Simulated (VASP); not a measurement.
# SrTiO3 in VASP: one cell, several levels of theory, part 2 of 2

VASP 6.6.1, plane waves, PAW.

## Step 3: r2SCAN at this geometry

INCAR

```
ENCUT = 520.000000
SIGMA = 0.010000
EDIFF = 1.00e-07
ALGO = Normal
METAGGA = R2SCAN
PREC = Accurate
IBRION = -1
ISIF = 2
ISMEAR = 0
NBANDS = 28
NELM = 120
NSW = 0
LASPH = .TRUE.
LCHARG = .TRUE.
LELF = .TRUE.
LWAVE = .FALSE.
LREAL = .FALSE.
```

KPOINTS

```
KPOINTS created by Atomic Simulation Environment
0
Gamma
6 6 6
0 0 0
```

KPOINTS_OPT

```
special points
4
Reciprocal
0.0000000000 0.0000000000 0.0000000000 1
0.0000000000 0.5000000000 0.0000000000 1
0.5000000000 0.5000000000 0.0000000000 1
0.5000000000 0.5000000000 0.5000000000 1
```

POSCAR

```
Sr Ti O
 1.0000000000000000
     4.0240570466000003    0.0000000000000000    0.0000000000000000
     0.0000000000000000    4.0240570466000003    0.0000000000000000
     0.0000000000000000    0.0000000000000000    3.8422348202999999
 Sr  Ti  O
   1   1   3
Cartesian
  0.0000000000000000  0.0000000000000000  0.0000000000000000
  2.0120285233000001  2.0120285233000001  1.9211174101500004
  2.0120285233000001  2.0120285233000001  0.0000000000000000
  2.0120285233000001  0.0000000000000000  1.9211174101500004
  0.0000000000000000  2.0120285233000001  1.9211174101500004
```

Command:

```
$ mpirun -np 1 vasp_std
```

Standard output, without the iteration lines:

```text
POSCAR found type information on POSCAR SrTiO
 POSCAR found :  3 types and       5 ions
 -----------------------------------------------------------------------------
|                                                                             |
|                                                                             |
|     You enforced a specific xc type in the INCAR file but a different       |
|     I HOPE YOU KNOW WHAT YOU ARE DOING!                                     |
|                                                                             |
 -----------------------------------------------------------------------------

 LDA part: xc-table for (None), standard interpolation
 POSCAR, INCAR and KPOINTS ok, starting setup
 FFT: planning ... GRIDC
 FFT: planning ... GRID_SOFT
 FFT: planning ... GRID
 WAVECAR not read
 entering main loop
 Start KPOINTS_OPT (optional k-point list driver)
k-point batch [1-4\4]
```

OSZICAR:

```text
N       E                     dE             d eps       ncg     rms          rms(c)
DAV:   1     0.415633930463E+03    0.41563E+03   -0.21715E+04  2240   0.161E+03
DAV:   2    -0.368241522078E+02   -0.45246E+03   -0.43356E+03  2544   0.448E+02
DAV:   3    -0.834914962875E+02   -0.46667E+02   -0.46280E+02  3080   0.140E+02
DAV:   4    -0.862246496692E+02   -0.27332E+01   -0.27253E+01  3524   0.279E+01
DAV:   5    -0.863015919909E+02   -0.76942E-01   -0.76917E-01  3156   0.393E+00    0.251E+01
DAV:   6    -0.625846719494E+02    0.23717E+02   -0.37579E+01  3156   0.650E+01    0.114E+01
DAV:   7    -0.631568775848E+02   -0.57221E+00   -0.37230E+00  2772   0.116E+01    0.730E+00
DAV:   8    -0.632165376284E+02   -0.59660E-01   -0.47260E-01  2740   0.551E+00    0.104E+00
DAV:   9    -0.632242328856E+02   -0.76953E-02   -0.56623E-02  3268   0.141E+00    0.663E-01
DAV:  10    -0.632258181775E+02   -0.15853E-02   -0.31323E-02  2820   0.183E+00    0.222E-01
DAV:  11    -0.632252522609E+02    0.56592E-03   -0.35455E-03  2848   0.756E-01    0.102E-01
DAV:  12    -0.632252468996E+02    0.53613E-05   -0.12989E-03  2996   0.278E-01    0.898E-02
DAV:  13    -0.632251781248E+02    0.68775E-04   -0.64195E-04  3260   0.282E-01    0.347E-02
DAV:  14    -0.632251609449E+02    0.17180E-04   -0.58152E-05  3052   0.701E-02    0.903E-03
DAV:  15    -0.632251610569E+02   -0.11201E-06   -0.13017E-05  2732   0.230E-02    0.350E-03
DAV:  16    -0.632251607521E+02    0.30488E-06   -0.11765E-06  3128   0.735E-03    0.174E-03
DAV:  17    -0.632251607593E+02   -0.72605E-08   -0.59441E-08  1524   0.250E-03
   1 F= -.63225161E+02 E0= -.63225161E+02  d E =-.103218E-15
       N       E                     dE             ncg
DAV:   1     0.305573403854E+04   -0.40397E+04      224
DAV:   2     0.144934485816E+04   -0.16064E+04      232
DAV:   3     0.125135095068E+04   -0.19799E+03      328
DAV:   4     0.124284978539E+04   -0.85012E+01      288
DAV:   5     0.124256540511E+04   -0.28438E+00      292
DAV:   6     0.124255541278E+04   -0.99923E-02      328
DAV:   7     0.124255530788E+04   -0.10491E-03      288
DAV:   8     0.124255530421E+04   -0.36648E-05      312
DAV:   9     0.124255530419E+04   -0.24059E-07      192
```

OUTCAR, selected sections:

```text
k-points           NKPTS =     40   k-points in BZ     NKDIM =     40   number of bands    NBANDS=     28

   NELECT =      40.0000    total number of electrons

   dimension x,y,z NGX =    30 NGY =   30 NGZ =   30
   dimension x,y,z NGXF=    60 NGYF=   60 NGZF=   60

  energy-cutoff  :      520.00
  volume of cell :       62.22
      direct lattice vectors                 reciprocal lattice vectors
     4.024057047  0.000000000  0.000000000     0.248505423  0.000000000  0.000000000
     0.000000000  4.024057047  0.000000000     0.000000000  0.248505423  0.000000000
     0.000000000  0.000000000  3.842234820     0.000000000  0.000000000  0.260265196

 k-points in reciprocal lattice and weights: KPOINTS created by Atomic Simulation Env
   0.00000000  0.00000000  0.00000000       0.005
   0.16666667  0.00000000  0.00000000       0.019
   0.33333333  0.00000000  0.00000000       0.019
   0.50000000  0.00000000  0.00000000       0.009
   0.16666667  0.16666667  0.00000000       0.019
   0.33333333  0.16666667  0.00000000       0.037
   0.50000000  0.16666667  0.00000000       0.019
   0.33333333  0.33333333  0.00000000       0.019
[... 32 more k-points ...]

 E-fermi :   3.5654

 k-point     1 :       0.0000    0.0000    0.0000
  band No.  band energies     occupation
      1     -55.3680      2.00000
      2     -30.5646      2.00000
      3     -30.5259      2.00000
      4     -30.5259      2.00000
      5     -30.5120      2.00000
      6     -14.8176      2.00000
      7     -13.9318      2.00000
      8     -13.7475      2.00000
      9     -11.8901      2.00000
     10     -11.8901      2.00000
     11     -11.8346      2.00000
     12       0.5490      2.00000
     13       0.5490      2.00000
     14       0.7777      2.00000
     15       2.3100      2.00000
     16       2.3100      2.00000
     17       2.4709      2.00000
     18       3.0885      2.00000
     19       3.0885      2.00000
     20       3.1113      2.00000
     21       5.6261      0.00000
     22       5.7046      0.00000
     23       5.7046      0.00000
     24       7.6080      0.00000
     25       7.9295      0.00000
     26       9.2132      0.00000
     27       9.6354      0.00000
     28      10.2075      0.00000

 k-point     2 :       0.1667    0.0000    0.0000
  band No.  band energies     occupation
      1     -55.3677      2.00000
      2     -30.5730      2.00000
      3     -30.5642      2.00000
      4     -30.5254      2.00000
      5     -30.4740      2.00000
      6     -14.8378      2.00000
      7     -13.9032      2.00000
      8     -13.7518      2.00000
      9     -11.8818      2.00000
     10     -11.8261      2.00000
     11     -11.7558      2.00000
     12       0.2730      2.00000
     13       0.5375      2.00000
     14       0.7792      2.00000
     15       2.0489      2.00000
     16       2.1123      2.00000
     17       2.1933      2.00000
     18       2.3779      2.00000
     19       2.9566      2.00000
     20       2.9737      2.00000
     21       5.7352      0.00000
     22       6.1100      0.00000
     23       6.1704      0.00000
     24       7.8085      0.00000
     25       8.4820      0.00000
     26       9.6248      0.00000
     27      10.0297      0.00000
     28      10.8026      0.00000

 k-point     3 :       0.3333    0.0000    0.0000
  band No.  band energies     occupation
      1     -55.3672      2.00000
      2     -30.6200      2.00000
      3     -30.5633      2.00000
      4     -30.5245      2.00000
      5     -30.4450      2.00000
      6     -14.9211      2.00000
      7     -13.8873      2.00000
      8     -13.6307      2.00000
      9     -11.8652      2.00000
     10     -11.8088      2.00000
     11     -11.5222      2.00000
     12      -0.3184      2.00000
     13       0.5235      2.00000
     14       0.7998      2.00000
     15       1.3928      2.00000
     16       1.5756      2.00000
     17       1.6911      2.00000
     18       1.7837      2.00000
     19       2.8008      2.00000
     20       2.8130      2.00000
     21       5.7981      0.00000
     22       6.9247      0.00000
     23       6.9546      0.00000
     24       7.8406      0.00000
     25       9.5101      0.00000
     26      10.4967      0.00000
     27      10.8751      0.00000
     28      12.2436      0.00000

 k-point     4 :       0.5000    0.0000    0.0000
  band No.  band energies     occupation
      1     -55.3670      2.00000
      2     -30.6392      2.00000
      3     -30.5628      2.00000
      4     -30.5240      2.00000
      5     -30.4347      2.00000
      6     -14.9755      2.00000
      7     -13.8868      2.00000
      8     -13.5310      2.00000
      9     -11.8568      2.00000
     10     -11.8001      2.00000
     11     -11.4184      2.00000
     12      -0.6362      2.00000
     13       0.5247      2.00000
     14       0.8308      2.00000
     15       1.0389      2.00000
     16       1.3594      2.00000
     17       1.4504      2.00000
     18       1.6276      2.00000
     19       2.7324      2.00000
     20       2.7618      2.00000
     21       5.8305      0.00000
     22       7.2966      0.00000
     23       7.3115      0.00000
     24       7.8474      0.00000
     25       9.9257      0.00000
     26      10.9678      0.00000
     27      11.3451      0.00000
     28      12.1301      0.00000

 k-point     5 :       0.1667    0.1667    0.0000
  band No.  band energies     occupation
      1     -55.3675      2.00000
      2     -30.5814      2.00000
      3     -30.5637      2.00000
      4     -30.5387      2.00000
      5     -30.4612      2.00000
      6     -14.8205      2.00000
      7     -13.8645      2.00000
      8     -13.7970      2.00000
      9     -11.8171      2.00000
     10     -11.7870      2.00000
     11     -11.7287      2.00000
     12       0.1110      2.00000
     13       0.4185      2.00000
     14       0.7853      2.00000
     15       1.4270      2.00000
     16       1.9892      2.00000
     17       2.2004      2.00000
     18       2.2636      2.00000
     19       2.6603      2.00000
     20       2.7704      2.00000
     21       6.1408      0.00000
     22       6.2367      0.00000
     23       6.3792      0.00000
     24       8.3559      0.00000
     25       8.7062      0.00000
     26       9.9761      0.00000
     27      10.4389      0.00000
     28      11.1857      0.00000

[... the tables of k-points 6 to 40 left out ...]

  Total       -3.6524413     -3.6524413      0.3640214      0.0000000      0.0000000      0.0000000
  in kB      -94.0549528    -94.0549528      9.3740077      0.0000000      0.0000000      0.0000000
  external PRESSURE =     -59.5786326 kB  Pullay stress =       0.0000000 kB

 POSITION                                       TOTAL-FORCE (eV/Angst)
 -----------------------------------------------------------------------------------
      0.00000      0.00000      0.00000         0.000000      0.000000      0.000000
      2.01203      2.01203      1.92112         0.000000      0.000000      0.000000
      2.01203      2.01203      0.00000         0.000000      0.000000      0.000000
      2.01203      0.00000      1.92112         0.000000      0.000000      0.000000
      0.00000      2.01203      1.92112         0.000000      0.000000      0.000000
 -----------------------------------------------------------------------------------
    total drift:                                0.000000      0.000000     -0.000000

  FREE ENERGIE OF THE ION-ELECTRON SYSTEM (eV)
  ---------------------------------------------------
  free  energy   TOTEN  =       -63.2251607593 eV

  energy  without entropy=      -63.2251607593  energy(sigma->0) =      -63.22516076
```

Hardware: 1 MPI rank of Intel Xeon Platinum 8488C, shared host.

The levels at the points of KPOINTS_OPT are read from vasprun.xml.

Band energies at the special points (eV, zero at the top of v, the last band that the electrons fill by count):

| point | v−1 | v | c | c+1 |
| --- | --- | --- | --- | --- |
| Γ | -0.42 | -0.40 | 2.11 | 2.19 |
| X | -0.78 | -0.75 | 2.32 | 3.78 |
| M | -1.76 | -0.19 | 3.80 | 3.80 |
| R | 0.00 | 0.00 | 4.42 | 4.69 |

r2SCAN gives an indirect gap of 2.11 eV, from R to Γ; the least direct gap is 2.51 eV. Pressure: -5.96 GPa; the forces vanish within 0.01 eV/Å.

Density in a lattice plane of the grid's cell (edges 4.02 and 3.84 Å, at 0.500 of the third edge), which holds Ti and O.

Ten even steps from ' ' (0.03 e/Å³) to '@' (15.02 e/Å³):
```
                  ..--======--..                
                  ....::--::....                
                      ......                    
                                                
                                                
                                                
....                ..::::::..                ..
--::....          ..--==++==--..          ....::
====--..        ..::++##%%##++::..        ..--==
++==--::..      ..--**%%@@%%**--..      ..::--==
====--..        ..::++##%%##++::..        ..--==
--::....          ..--==++==--..          ....::
....                ..::::::..                ..
                                                
                                                
                                                
                      ......                    
                  ....::--::....                
                  ..--======--..                
                  ..--==++==--..                
```
Columns run along the first of these edges and rows up along the second, over one cell in 24 and 20 even steps from the bottom left corner. Atoms in the plane (fractional): Ti at (0.50, 0.50), O at (0.50, 0.00), O at (0.00, 0.50).

ELF in the same plane.

Ten even steps from ' ' (0.01) to '@' (0.99):
```
        ..--++##%%%%##++==++##%%%%##++--..      
          ::==**##%%%%######%%%%##**==::        
....      ..::==**##%%%%%%%%%%##**==::..      ..
====::..    ..::==++++******++++==::..    ..::==
****++==::..    ......::::::......    ..::==++**
%%####**==::      ....::::::....      ::==**####
%%%%%%##**--..  ..::--++++++--::..  ..--**##%%%%
####%%%%##==::..::==##%%%%%%##==::..::==##%%%%##
==++##%%##++::::--**%%@@@@@@%%**--::::++##%%##++
--==**####++::::==##@@@@@@@@@@##==::::++####**==
==++##%%##++::::--**%%@@@@@@%%**--::::++##%%##++
####%%%%##==::..::==##%%%%%%##==::..::==##%%%%##
%%%%%%##**--..  ..::--++++++--::..  ..--**##%%%%
%%####**==::      ....::::::....      ::==**####
****++==::..    ......::::::......    ..::==++**
====::..    ..::==++++******++++==::..    ..::==
....      ..::==**##%%%%%%%%%%##**==::..      ..
          ::==**##%%%%######%%%%##**==::        
        ..--++##%%%%##++==++##%%%%##++--..      
        ..--++##%%##**==::==**##%%##++--..      
```
Columns run along the first of these edges and rows up along the second, over one cell in 24 and 20 even steps from the bottom left corner. Atoms in the plane (fractional): Ti at (0.50, 0.50), O at (0.50, 0.00), O at (0.00, 0.50).

Both are smooth fields of the valence electrons: close to the nuclei they are not physical.

The highest ELF values outside the cores: 0.84 in the shell around O, 0.6 Å from O.

## Step 4: Summary

The summary covers parts 1 to 2.

```
 level  gap (eV)  pressure (GPa)  unnamed: gap (eV)  unnamed: pressure (GPa)
   PBE      1.71           -2.10              1.74                   -2.69
r2SCAN      2.11           -5.96              2.10                   -6.76
```

The gap runs from 1.71 eV (PBE) to 2.11 eV (r2SCAN). At this one volume the pressure spans -6.0 GPa (r2SCAN) to -2.1 GPa (PBE): PBE wants the largest cell and r2SCAN the smallest. The two programs agree on the gap within 0.04 eV, far less than the spread between functionals. The two codes have different PAW datasets and cutoffs.

Wall-clock times with 5 atoms in the input: PBE single point, 76 s; r2SCAN single point, 3.4 min. They ran on one MPI rank of Intel Xeon Platinum 8488C. The times give a sense of scale, and aren't a controlled comparison. The machines were shared, so the times are rough.
